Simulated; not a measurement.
# NaI: one candidate structure

Aim: relax NaI from this start, CoSn type (P6/mmm, No. 191), and see where it ends.

Computed with an electronic-structure code (DFT PBE, scalar-relativistic, plane waves, PAW, unless a step's input says otherwise).

### 1 Starting point

It takes space group P6/mmm (No. 191, hexagonal). The conventional cell has a = 6.542 Å, b = 6.542 Å, c = 5.278 Å, α = 90.00°, β = 90.00°, γ = 120.00°. Na (site symmetry mmm) is surrounded by 6 I at 3.25 to 3.27 Å and 4 Na at 3.27 Å. Around I (site symmetry 6/mmm) lie 6 Na at 3.27 Å. Around I (site symmetry -6m2) lie 6 Na at 3.25 Å.

Structure file:

```
CELL_PARAMETERS angstrom
6.54215 0.00000 0.00000
-3.27107 5.66566 0.00000
0.00000 0.00000 5.27832
ATOMIC_POSITIONS crystal
Na 0.50000 0.00000 0.00000
Na 0.50000 0.50000 0.00000
Na 0.00000 0.50000 0.00000
I 0.00000 0.00000 0.00000
I 0.33333 0.66667 0.50000
I 0.66667 0.33333 0.50000
```

### 2 Probe: one point at the start

input.yaml reads:

```yaml
crystal:
  lattice:
    - [6.5421461034, 0.0, 0.0]
    - [-3.2710730517, 5.6656647209, 0.0]
    - [0.0, 0.0, 5.2783224244]
  atoms:
    - { symbol: Na, position: [0.5, 0.0, 0.0] }
    - { symbol: Na, position: [0.5, 0.5, 0.0] }
    - { symbol: Na, position: [0.0, 0.5, 0.0] }
    - { symbol: I, position: [0.0, 0.0, 0.0] }
    - { symbol: I, position: [0.3333333333, 0.6666666667, 0.5] }
    - { symbol: I, position: [0.6666666667, 0.3333333333, 0.5] }
basis:
  ecutwfc: 420
kpoints:
  mp_grid: { grid: [3, 3, 4] }
hamiltonian:
  xc: pbe
scf:
  occupations: { method: gaussian, width: 0.1 }
  lower_state_search: "off"
output:
  forces: true
  stress: true
  eigenvalues: true
```

Run with:

```sh
> dft run input.yaml --threads 1 --pin off --max-ram 2560MiB --backend cpu --events-out ev --progress --plain --runs-dir out
```

The log of the run, cut to the lines that bear on the results:

```text
Warning: RAYON_NUM_THREADS=1 ignored (pool sized by the plan → 1); use --threads N
[...]
Pseudopotentials: kind: paw
Pseudopotential: Na, paw, valence charge 9, recommended cutoff 420 eV (normal), Na.paw
Pseudopotential: I, paw, valence charge 17, recommended cutoff 420 eV (normal), I.paw
Functional definition: PBE
[...]
Crystal: 6 atoms, lattice volume = 195.644 Å³
Basis set: ecut = 420 eV, 3773 PW (Γ), exchange–correlation on 90×90×72 points (8 copies of the dense FFT grid, shifted against one another)
Bands: 47, of which v1, the nominal top of the filled ones, is band 39 counted from 1 (38 counted from 0)
Symmetry: 24 space group operations
Space group: P6/mmm (ITA 191), of the structure as read, at distance tolerance 5.8e-5 Å
k-points: 9 of 36
[...]
SCF iter   1: F=—  HF=-27003.882570 eV  |F-HF|=—  |Δ(HF+E_count)|=         —  Δρ=7.40e-4  dr2=3.79e-3  ethr=1.77e-3  ⟨swp⟩=9.3  Hψ=1819  notcnv=0  defer=1
[...]
SCF iter   6: F=-27003.879601 eV  HF=-27003.879601 eV  |F-HF|=1.58e-8  |Δ(HF+E_count)|=   3.79e-7  Δρ=6.79e-6  dr2=8.59e-8  ethr=1.28e-10  ⟨swp⟩=10.8  Hψ=1984  notcnv=0
[...]
SCF converged after 6 iterations
Free energy (F): -27003.879601 eV
[...]
E sigma→0 (E₀):  -27003.879601 eV
Fermi energy:    4.990808 eV
[...]
--- Forces (eV/Å), atoms counted from 1 ---
  atom   1  Na     0.00000000     0.00000000     0.00000000
  atom   2  Na     0.00000000     0.00000000     0.00000000
  atom   3  Na     0.00000000    -0.00000000     0.00000000
  atom   4  I     -0.00000000     0.00000000     0.00000000
  atom   5  I      0.00000000    -0.00000000     0.00000000
  atom   6  I      0.00000000     0.00000000     0.00000000
[...]
--- Stress (GPa, compression-positive) ---
        4.275719       0.000000       0.000000
        0.000000       4.275719       0.000000
        0.000000       0.000000      -3.582459
  P = ⅓ Tr σ = 1.6563 GPa (16.563 kbar)
--- Band table (eV; the first three rows and the last of 9) ---
[...]
```

Wall time 6.1 s (1 thread of Intel Xeon Platinum 8259CL at 2.50GHz (Skylake/Cascade Lake), shared host); peak memory 0.47 GiB.

Read-out: pressure 1.7 GPa, largest force 0.00 eV/Å, gap on this mesh 1.28 eV. By this gap the next run takes a mesh of 6×6×6 and a smearing of 0.02 eV.

### 3 Full relaxation

Edit input.yaml of step 2 so:

```diff
@@ -15,3 +15,3 @@
 kpoints:
-  mp_grid: { grid: [3, 3, 4] }
+  mp_grid: { grid: [6, 6, 6] }
 hamiltonian:
@@ -19,4 +19,3 @@
 scf:
-  occupations: { method: gaussian, width: 0.1 }
-  lower_state_search: "off"
+  occupations: { method: gaussian, width: 0.02 }
 output:
@@ -25 +24,6 @@
   eigenvalues: true
+relax:
+  adjacent_minimum: "off"
+  f_tol: 0.01
+  max_steps: 80
+  cell: { stress_tol: 0.05 }
```

Run with:

```sh
> dft run input.yaml --threads 1 --pin off --max-ram 2560MiB --backend cpu --events-out ev --progress --plain --runs-dir out
```

The log of the run:

```text
Warning: RAYON_NUM_THREADS=1 ignored (pool sized by the plan → 1); use --threads N
Engine: dft, x86_64-unknown-linux-gnu
Pseudopotentials: kind: paw
Pseudopotential: Na, paw, valence charge 9, recommended cutoff 420 eV (normal), Na.paw
Pseudopotential: I, paw, valence charge 17, recommended cutoff 420 eV (normal), I.paw
Functional definition: PBE
  parameter kappa = 0.804
  parameter beta = 0.06672455060314922
  exchange = pbe_x(kappa = kappa, mu = beta*pi^2/3)
  correlation = pbe_c(beta = beta)
Crystal: 6 atoms, lattice volume = 195.644 Å³
Basis set: ecut = 420 eV, 3773 PW (Γ), exchange–correlation on 90×90×72 points (8 copies of the dense FFT grid, shifted against one another)
Bands: 47, of which v1, the nominal top of the filled ones, is band 39 counted from 1 (38 counted from 0)
Symmetry: 24 space group operations
Space group: P6/mmm (ITA 191), of the structure as read, at distance tolerance 5.8e-5 Å
k-points: 28 of 216
Non-local potential: Na, projectors of the file, l = 0: 3, l = 1: 2, l = 2: 1
Non-local potential: I, projectors of the file, l = 0: 2, l = 1: 2, l = 2: 2, l = 3: 2
PAW form: soft (Blöchl's): semilocal exchange-correlation on the pseudo side does not see the compensation charge
PAW one-centre angular grid: Na, 110 points (default); XC on 64 Gauss nodes
PAW one-centre angular grid: I, 590 points (default); XC on 64 Gauss nodes
Initial density: superposition of atomic densities (neutral atoms: chi_scale 0, normalization atom), corrected by the library's trained network
Initial wavefunctions: pseudopotential atomic-orbital guess
Functional: x = pbe(κ = 0.804, μ = 0.2195149727645171), c = pbe(β = 0.06672455060314922)
SCF iter   1: F=—  HF=-27003.885153 eV  |F-HF|=—  |Δ(HF+E_count)|=         —  Δρ=7.38e-4  dr2=3.75e-3  ethr=1.77e-3  ⟨swp⟩=9.5  Hψ=5788  notcnv=0  defer=2
preconditioner: auto → Resta (q_TF=auto, 2.341 Å⁻¹)  ε∞=2.8  [insulator: Δε(μ)=1.329 eV  Ē_g=9.566 eV  σ=0.020 eV  W_gap=1.00  n_scr=44 (ndim 8)  ℏωp=13.0 eV  f_vac=0.083  D(μ)=0.00/eV (n_scr^D=0)  ε∞_Penn≈2.8]
SCF iter   2: F=—  HF=-27003.881764 eV  |F-HF|=—  |Δ(HF+E_count)|=   3.39e-3  Δρ=4.06e-4  dr2=6.94e-4  ethr=4.81e-6  ⟨swp⟩=2.9  Hψ=2804  notcnv=0  defer=78
SCF iter   3: F=—  HF=-27003.881681 eV  |F-HF|=—  |Δ(HF+E_count)|=   8.37e-5  Δρ=1.73e-4  dr2=1.36e-4  ethr=8.90e-7  ⟨swp⟩=3.0  Hψ=2350  notcnv=0  defer=78
SCF iter   4: F=—  HF=-27003.881697 eV  |F-HF|=—  |Δ(HF+E_count)|=   1.66e-5  Δρ=6.95e-5  dr2=1.59e-5  ethr=1.74e-7  ⟨swp⟩=2.0  Hψ=1490  notcnv=0  defer=78
SCF iter   5: F=—  HF=-27003.881687 eV  |F-HF|=—  |Δ(HF+E_count)|=   1.03e-5  Δρ=1.81e-5  dr2=7.24e-7  ethr=2.04e-8  ⟨swp⟩=3.0  Hψ=2342  notcnv=0  defer=78
SCF iter   6: F=-27003.881687 eV  HF=-27003.881687 eV  |F-HF|=1.18e-8  |Δ(HF+E_count)|=   4.14e-7  Δρ=6.57e-6  dr2=8.04e-8  ethr=1.28e-10  ⟨swp⟩=12.2  Hψ=6786  notcnv=0
SCF 1 converged in 6 iterations: F = -27003.881687 eV  dr2 = 8.04e-8
relax step   1: F+E_penalty+E_count = -27003.88168719 eV  Δ(F+E_penalty+E_count) = +0.000e0 eV  max|allowed force component| = 4.626e-18 eV/Å  Δτ_max = 0.0000 Å  P = +1.653 GPa  Ω = 195.644 Å³  (6 SCF iters, dr2 threshold 1.00e-7 eV, accepted)
Crystal: 6 atoms, lattice volume = 202.603 Å³
Basis set: ecut = 420 eV, 3953 PW (Γ), exchange–correlation on 90×90×72 points (8 copies of the dense FFT grid, shifted against one another)
Initial density: handed on by an earlier stage of this run
Initial wavefunctions: those handed on with the density
iter 1 solved again at ethr=2.26e-5 eV; its pass at ethr=3.10e-3 eV (dr2=1.77e-2 eV) is discarded
SCF iter   1: F=—  HF=-27004.406810 eV  |F-HF|=—  |Δ(HF+E_count)|=         —  Δρ=2.81e-3  dr2=1.84e-2  ethr=2.26e-5  ⟨swp⟩=3.4  Hψ=8735  notcnv=0
preconditioner: auto → Resta (q_TF=auto, 2.327 Å⁻¹)  ε∞=2.8  [insulator: Δε(μ)=2.174 eV  Ē_g=9.635 eV  σ=0.020 eV  W_gap=1.00  n_scr=44 (ndim 8)  ℏωp=12.8 eV  f_vac=0.091  D(μ)=0.00/eV (n_scr^D=0)  ε∞_Penn≈2.8]
SCF iter   2: F=—  HF=-27004.403186 eV  |F-HF|=—  |Δ(HF+E_count)|=   3.62e-3  Δρ=1.50e-3  dr2=4.86e-3  ethr=2.26e-5  ⟨swp⟩=3.1  Hψ=1838  notcnv=0
SCF iter   3: F=—  HF=-27004.402813 eV  |F-HF|=—  |Δ(HF+E_count)|=   3.73e-4  Δρ=2.82e-4  dr2=2.47e-4  ethr=6.23e-6  ⟨swp⟩=2.9  Hψ=1889  notcnv=0
SCF iter   4: F=—  HF=-27004.402874 eV  |F-HF|=—  |Δ(HF+E_count)|=   6.15e-5  Δρ=8.87e-5  dr2=2.16e-5  ethr=3.16e-7  ⟨swp⟩=2.0  Hψ=1902  notcnv=0
SCF iter   5: F=—  HF=-27004.402887 eV  |F-HF|=—  |Δ(HF+E_count)|=   1.29e-5  Δρ=2.10e-5  dr2=9.90e-7  ethr=2.77e-8  ⟨swp⟩=2.0  Hψ=2156  notcnv=0
SCF iter   6: F=-27004.402889 eV  HF=-27004.402889 eV  |F-HF|=3.83e-8  |Δ(HF+E_count)|=   1.50e-6  Δρ=6.58e-6  dr2=7.45e-8  ethr=7.69e-10  ⟨swp⟩=8.0  Hψ=5605  notcnv=0
SCF 2 converged in 6 iterations: F = -27004.402889 eV  dr2 = 7.45e-8
relax step   2: F+E_penalty+E_count = -27004.40288863 eV  Δ(F+E_penalty+E_count) = -5.212e-1 eV  max|allowed force component| = 4.048e-18 eV/Å  Δτ_max = 0.0000 Å  P = +0.975 GPa  Ω = 202.603 Å³  energy of the carried Pulay correction = -4.653e-4 eV  (6 SCF iters, dr2 threshold 6.00e-7 eV, accepted)
Crystal: 6 atoms, lattice volume = 208.093 Å³
Basis set: ecut = 420 eV, 4017 PW (Γ), exchange–correlation on 90×90×72 points (8 copies of the dense FFT grid, shifted against one another)
iter 1 solved again at ethr=2.03e-5 eV; its pass at ethr=3.10e-3 eV (dr2=1.58e-2 eV) is discarded
SCF iter   1: F=—  HF=-27004.678734 eV  |F-HF|=—  |Δ(HF+E_count)|=         —  Δρ=2.65e-3  dr2=1.65e-2  ethr=2.03e-5  ⟨swp⟩=3.5  Hψ=8707  notcnv=0
preconditioner: auto → Resta (q_TF=auto, 2.317 Å⁻¹)  ε∞=2.7  [insulator: Δε(μ)=2.309 eV  Ē_g=9.667 eV  σ=0.020 eV  W_gap=1.00  n_scr=44 (ndim 8)  ℏωp=12.6 eV  f_vac=0.102  D(μ)=0.00/eV (n_scr^D=0)  ε∞_Penn≈2.7]
SCF iter   2: F=—  HF=-27004.675787 eV  |F-HF|=—  |Δ(HF+E_count)|=   2.95e-3  Δρ=1.41e-3  dr2=4.42e-3  ethr=2.03e-5  ⟨swp⟩=3.0  Hψ=1735  notcnv=0
SCF iter   3: F=—  HF=-27004.675570 eV  |F-HF|=—  |Δ(HF+E_count)|=   2.18e-4  Δρ=2.58e-4  dr2=2.30e-4  ethr=5.67e-6  ⟨swp⟩=2.8  Hψ=1873  notcnv=0
SCF iter   4: F=—  HF=-27004.675664 eV  |F-HF|=—  |Δ(HF+E_count)|=   9.42e-5  Δρ=7.23e-5  dr2=1.51e-5  ethr=2.95e-7  ⟨swp⟩=2.1  Hψ=1893  notcnv=0
SCF iter   5: F=—  HF=-27004.675673 eV  |F-HF|=—  |Δ(HF+E_count)|=   9.17e-6  Δρ=2.00e-5  dr2=7.53e-7  ethr=1.94e-8  ⟨swp⟩=2.0  Hψ=2044  notcnv=0
SCF iter   6: F=-27004.675674 eV  HF=-27004.675674 eV  |F-HF|=4.18e-9  |Δ(HF+E_count)|=   9.33e-7  Δρ=6.43e-6  dr2=6.34e-8  ethr=7.69e-10  ⟨swp⟩=8.2  Hψ=5925  notcnv=0
SCF 3 converged in 6 iterations: F = -27004.675674 eV  dr2 = 6.34e-8
relax step   3: F+E_penalty+E_count = -27004.67567395 eV  Δ(F+E_penalty+E_count) = -2.728e-1 eV  max|allowed force component| = 6.939e-18 eV/Å  Δτ_max = 0.0000 Å  P = +0.703 GPa  Ω = 208.093 Å³  energy of the carried Pulay correction = -8.217e-4 eV  (6 SCF iters, dr2 threshold 6.00e-7 eV, accepted)
[... 11 lines left out ...]
relax step   4: F+E_penalty+E_count = -27004.75686040 eV  Δ(F+E_penalty+E_count) = -8.119e-2 eV  max|allowed force component| = 1.156e-18 eV/Å  Δτ_max = 0.0000 Å  P = -0.075 GPa  Ω = 219.664 Å³  energy of the carried Pulay correction = -1.539e-3 eV  (6 SCF iters, dr2 threshold 6.00e-7 eV, accepted)
[... 10 lines left out ...]
relax step   5: F+E_penalty+E_count = -27004.75810010 eV  Δ(F+E_penalty+E_count) = -1.240e-3 eV  max|allowed force component| = 6.939e-18 eV/Å  Δτ_max = 0.0000 Å  P = +0.075 GPa  Ω = 218.058 Å³  energy of the carried Pulay correction = -1.442e-3 eV  (5 SCF iters, dr2 threshold 1.68e-7 eV, accepted)
[... 9 lines left out ...]
relax step   6: F+E_penalty+E_count = -27004.75838979 eV  Δ(F+E_penalty+E_count) = -2.897e-4 eV  max|allowed force component| = 1.060e-18 eV/Å  Δτ_max = 0.0000 Å  P = -0.002 GPa  Ω = 218.960 Å³  energy of the carried Pulay correction = -1.497e-3 eV  (5 SCF iters, dr2 threshold 4.85e-8 eV, accepted)
[... 13 lines left out ...]
relax step   7: F+E_penalty+E_count = -27004.77816618 eV  Δ(F+E_penalty+E_count) = -1.978e-2 eV  max|allowed force component| = 1.156e-18 eV/Å  Δτ_max = 0.0000 Å  P = +0.210 GPa  Ω = 218.960 Å³  stress off target by 3.05e-1 GPa  SCF on the basis re-selected at this cell (its energy is not comparable with the rows above)  (8 SCF iters)
[... 11 lines left out ...]
relax step   8: F+E_penalty+E_count = -27004.78311403 eV  Δ(F+E_penalty+E_count) = -4.948e-3 eV  max|allowed force component| = 2.313e-18 eV/Å  Δτ_max = 0.0000 Å  P = +0.041 GPa  Ω = 222.682 Å³  energy of the carried Pulay correction = -2.594e-4 eV  (5 SCF iters, dr2 threshold 2.33e-7 eV, accepted)
[... 11 lines left out ...]
relax step   9: F+E_penalty+E_count = -27004.78317939 eV  Δ(F+E_penalty+E_count) = -6.536e-5 eV  max|allowed force component| = 4.530e-18 eV/Å  Δτ_max = 0.0000 Å  P = +0.002 GPa  Ω = 223.452 Å³  energy of the carried Pulay correction = -3.169e-4 eV  (7 SCF iters, accepted)
Basis set: ecut = 420 eV, 4395 PW (Γ), exchange–correlation on 108×108×64 points (8 copies of the dense FFT grid, shifted against one another)
iter 1 solved again at ethr=2.20e-6 eV; its pass at ethr=3.10e-3 eV (dr2=1.71e-3 eV) is discarded
SCF iter   1: F=—  HF=-27004.757438 eV  |F-HF|=—  |Δ(HF+E_count)|=         —  Δρ=4.64e-4  dr2=2.93e-5  ethr=2.20e-6  ⟨swp⟩=3.6  Hψ=8837  notcnv=0
preconditioner: auto → Resta (q_TF=auto, 2.289 Å⁻¹)  ε∞=2.6  [insulator: Δε(μ)=1.860 eV  Ē_g=9.484 eV  σ=0.020 eV  W_gap=1.00  n_scr=44 (ndim 8)  ℏωp=12.2 eV  f_vac=0.143  D(μ)=0.00/eV (n_scr^D=0)  ε∞_Penn≈2.6]
SCF iter   2: F=—  HF=-27004.776828 eV  |F-HF|=—  |Δ(HF+E_count)|=   1.94e-2  Δρ=2.32e-4  dr2=3.81e-6  ethr=3.76e-8  ⟨swp⟩=2.9  Hψ=2172  notcnv=0
SCF iter   3: F=—  HF=-27004.781958 eV  |F-HF|=—  |Δ(HF+E_count)|=   5.13e-3  Δρ=1.12e-4  dr2=2.25e-6  ethr=4.89e-9  ⟨swp⟩=2.5  Hψ=2029  notcnv=0
SCF iter   4: F=—  HF=-27004.783430 eV  |F-HF|=—  |Δ(HF+E_count)|=   1.47e-3  Δρ=9.19e-6  dr2=8.66e-8  ethr=2.88e-9  ⟨swp⟩=2.0  Hψ=1829  notcnv=0
SCF iter   5: F=—  HF=-27004.783438 eV  |F-HF|=—  |Δ(HF+E_count)|=   8.34e-6  Δρ=1.44e-6  dr2=9.34e-9  ethr=1.11e-10  ⟨swp⟩=2.0  Hψ=1653  notcnv=0
SCF iter   6: F=—  HF=-27004.783438 eV  |F-HF|=—  |Δ(HF+E_count)|=   2.64e-8  Δρ=3.85e-7  dr2=7.34e-10  ethr=1.20e-11  ⟨swp⟩=2.0  Hψ=1862  notcnv=0
SCF iter   7: F=—  HF=-27004.783438 eV  |F-HF|=—  |Δ(HF+E_count)|=  3.13e-10  Δρ=1.43e-7  dr2=1.03e-10  ethr=1.00e-12  ⟨swp⟩=2.7  Hψ=2310  notcnv=0
SCF iter   8: F=-27004.783438 eV  HF=-27004.783438 eV  |F-HF|=7.28e-12  |Δ(HF+E_count)|=  8.00e-11  Δρ=3.24e-8  dr2=2.66e-12  ethr=1.00e-12  ⟨swp⟩=6.4  Hψ=5092  notcnv=0
SCF 10 converged in 8 iterations: F = -27004.783438 eV  dr2 = 2.66e-12
relax step  10: F+E_penalty+E_count = -27004.78343840 eV  Δ(F+E_penalty+E_count) = -2.590e-4 eV  max|allowed force component| = 5.686e-18 eV/Å  Δτ_max = 0.0000 Å  P = -0.001 GPa  Ω = 223.452 Å³  stress off target by 1.50e-3 GPa  SCF on the basis re-selected at this cell (its energy is not comparable with the rows above)  (8 SCF iters)
basis re-selected at this cell: Δ(F+E_penalty+E_count) = -2.590e-4 eV, ΔP = -0.003 GPa vs the last step (what re-selecting the basis moved, of the pressure what is left beyond the Pulay correction that the steps carried, after the strain that the cell walked since its last selection, with what the two solves' SCF thresholds leave and, on support functions, any second-order correction that the steps lacked; it is no measure of the basis error at this ecutwfc). The dense FFT grid was sized anew with the basis: this SCF ran on 54×54×32 points, the steps before it on 50×50×32, so part of this shift can come from that change (see relax.cell in the input reference). This SCF's stress stands 1.50e-3 GPa from its target on what of the cell is left free (relax.cell.stress_tol is 5.00e-2 GPa) and its largest allowed force component is 5.69e-18 eV/Å (relax.f_tol is 1.00e-2 eV/Å): within both
SCF converged after 8 iterations
Free energy (F): -27004.783438 eV
Harris-Foulkes:  -27004.783438 eV  (|F-HF|=7.28e-12)
Internal energy: -27004.783438 eV  (E = F + TS)
E sigma→0 (E₀):  -27004.783438 eV
Fermi energy:    4.294144 eV
--- Per-component energies (eV) ---
  E_band       = -1915.299451
  E_kinetic    = 928.295789
  E_local      = -10682.475424  (includes V_loc(G=0)·N_el)
  E_nonlocal   = 74.700260
  E_hartree    = 4837.085720
  E_xc         = -501.130094
  E_vxc        = -536.048687  (∫ρ·V_xc dr)
  E_paw        = -15240.877010  (= ΣΔE_a)
  E_vpaw       = -1373.942721  (= ΣTr[D̂ρ^β])
  E_aug_tail   = -0.000100  (compensation charges beyond the density's cutoff)
  E_ewald      = -6420.382580
  E_smearing   = -0.000000  (= −TS)
  E_closure    = -0.000000  (closes the sum)
  Σ components = -27004.783438   (vs F -27004.783438, Δ=0.00e0)
--- Forces (eV/Å), atoms counted from 1 ---
  atom   1  Na     0.00000000    -0.00000000     0.00000000
  atom   2  Na    -0.00000000     0.00000000     0.00000000
  atom   3  Na    -0.00000000    -0.00000000     0.00000000
  atom   4  I      0.00000000     0.00000000     0.00000000
  atom   5  I      0.00000000    -0.00000000     0.00000000
  atom   6  I     -0.00000000     0.00000000     0.00000000
  max |Σ_I F_I| component: 5.78e-19 eV/Å
--- Stress (GPa, compression-positive) ---
       -0.001502       0.000000       0.000000
       -0.000000      -0.001502       0.000000
        0.000000       0.000000      -0.001176
  P = ⅓ Tr σ = -0.0014 GPa (-0.014 kbar)
--- Band table (eV; the first three rows and the last of 28) ---
  k-point 0: bands = ["-48.7770", "-48.7761", "-48.7761", "-41.2830", "-41.2828", "-41.2694", "-41.2694", "-41.2693", "-41.2693", "-41.2191", "-41.2191", "-41.2189", "-41.2189", "-39.9318", "-39.9318", "-39.8626", "-39.8626", "-39.8403", "-20.7295", "-20.7074", "-20.7074", "-20.6861", "-20.6861", "-20.6799", "-20.6785", "-20.6747", "-20.6747", "-9.1332", "-8.8663", "-7.4346", "0.3483", "0.3483", "1.0143", "1.1606", "1.1606", "1.2485", "2.4697", "2.4697", "3.3667", "5.2216", "7.3585", "7.8721", "8.9858", "8.9858", "9.6282", "9.6282", "10.2515"]
  k-point 1: bands = ["-48.7770", "-48.7761", "-48.7761", "-41.2829", "-41.2828", "-41.2694", "-41.2694", "-41.2693", "-41.2693", "-41.2191", "-41.2191", "-41.2189", "-41.2189", "-39.9318", "-39.9318", "-39.8626", "-39.8626", "-39.8402", "-20.7291", "-20.7073", "-20.7073", "-20.6861", "-20.6861", "-20.6798", "-20.6795", "-20.6754", "-20.6754", "-9.0965", "-8.8460", "-7.4171", "0.4234", "0.4234", "0.5405", "0.9102", "1.2413", "1.2413", "2.4383", "2.4383", "3.0417", "5.9380", "8.0463", "8.0463", "8.1875", "8.3804", "9.5007", "9.5007", "10.1096"]
  k-point 2: bands = ["-48.7770", "-48.7761", "-48.7761", "-41.2828", "-41.2827", "-41.2694", "-41.2694", "-41.2694", "-41.2694", "-41.2191", "-41.2191", "-41.2189", "-41.2189", "-39.9318", "-39.9318", "-39.8626", "-39.8626", "-39.8401", "-20.7283", "-20.7070", "-20.7070", "-20.6860", "-20.6860", "-20.6815", "-20.6798", "-20.6766", "-20.6766", "-9.0205", "-8.8045", "-7.3819", "-0.1724", "0.3581", "0.5861", "0.5861", "1.4378", "1.4378", "2.3389", "2.3389", "2.5256", "7.0125", "7.0125", "7.1863", "9.1703", "9.1967", "9.1967", "9.2631", "9.2631"]
  k-point 27: bands = ["-48.7765", "-48.7765", "-48.7761", "-41.2827", "-41.2827", "-41.2694", "-41.2694", "-41.2694", "-41.2694", "-41.2191", "-41.2190", "-41.2190", "-41.2188", "-39.9318", "-39.9318", "-39.8626", "-39.8626", "-39.8401", "-20.7168", "-20.7168", "-20.7050", "-20.6878", "-20.6835", "-20.6835", "-20.6799", "-20.6799", "-20.6773", "-8.8842", "-8.8842", "-7.3605", "-0.2380", "-0.2380", "0.4690", "1.1002", "1.1002", "1.7884", "2.3202", "2.3202", "2.4392", "6.2763", "7.9838", "7.9838", "9.0840", "9.0840", "9.2464", "9.4844", "9.4844"]
--- Relaxed structure (8 steps of the walk, 8 accepted, 2 SCFs on fresh bases) ---
  F+E_penalty+E_count = -27004.78343840 eV   max|allowed force component| = 5.686e-18 eV/Å   (the final SCF, on the basis selected at the relaxed cell)
  cell:  # Å, volume = 223.4517 Å³
    - [7.504070103664495, 0.0, 0.0]
    - [-3.7520350518322476, 6.498715341552779, 0.0]
    - [0.0, 0.0, 4.582044528031845]
  atoms:
    - { symbol: Na, position: [0.5, -6.983025770921128e-35, 0.0] }
    - { symbol: Na, position: [0.5, 0.5000000000000001, 0.0] }
    - { symbol: Na, position: [5.551115123125783e-17, 0.5000000000000001, 0.0] }
    - { symbol: I, position: [-3.684493050035079e-35, -1.9327622564772177e-36, 0.0] }
    - { symbol: I, position: [0.33333333333333337, 0.6666666666666669, 0.5] }
    - { symbol: I, position: [0.6666666666666667, 0.33333333333333337, 0.5] }
```

Wall time 3.9 min (1 thread of Intel Xeon Platinum 8259CL at 2.50GHz (Skylake/Cascade Lake), shared host); peak memory 0.6 GiB.

Relaxation path:

```csv
step,E - E(step 1) (eV/cell),largest force component (eV/Å),pressure (GPa),volume (Å³)
1,0.0000,0.0000,1.65,195.64
2,-0.5212,0.0000,0.98,202.60
3,-0.7940,0.0000,0.70,208.09
4,-0.8752,0.0000,-0.08,219.66
5,-0.8764,0.0000,0.08,218.06
6,-0.8767,0.0000,0.00,218.96
7,-0.8965,0.0000,0.21,218.96
8,-0.9014,0.0000,0.04,222.68
9,-0.9015,0.0000,0.00,223.45
10,-0.9018,0.0000,0.00,223.45
```

Step 1 is the start. Steps 7, 10 each repeat the geometry before them on a plane-wave basis chosen anew, so the energy can jump there without any move.

|  | before | after | change |
| --- | --- | --- | --- |
| a (Å) | 6.542 | 7.504 | +14.7 % |
| b (Å) | 6.542 | 7.504 | +14.7 % |
| c (Å) | 5.278 | 4.582 | -13.2 % |
| volume (Å³/atom) | 32.61 | 37.24 | +14.2 % |
| shortest distance (Å) | 3.245 | 3.153 | -2.8 % |
| space group (0.01 Å) | P6/mmm | P6/mmm | same |

The run keeps the 24 symmetry operations of the start, so it could not have lowered the symmetry.

(Continued in part 2 of 2.)
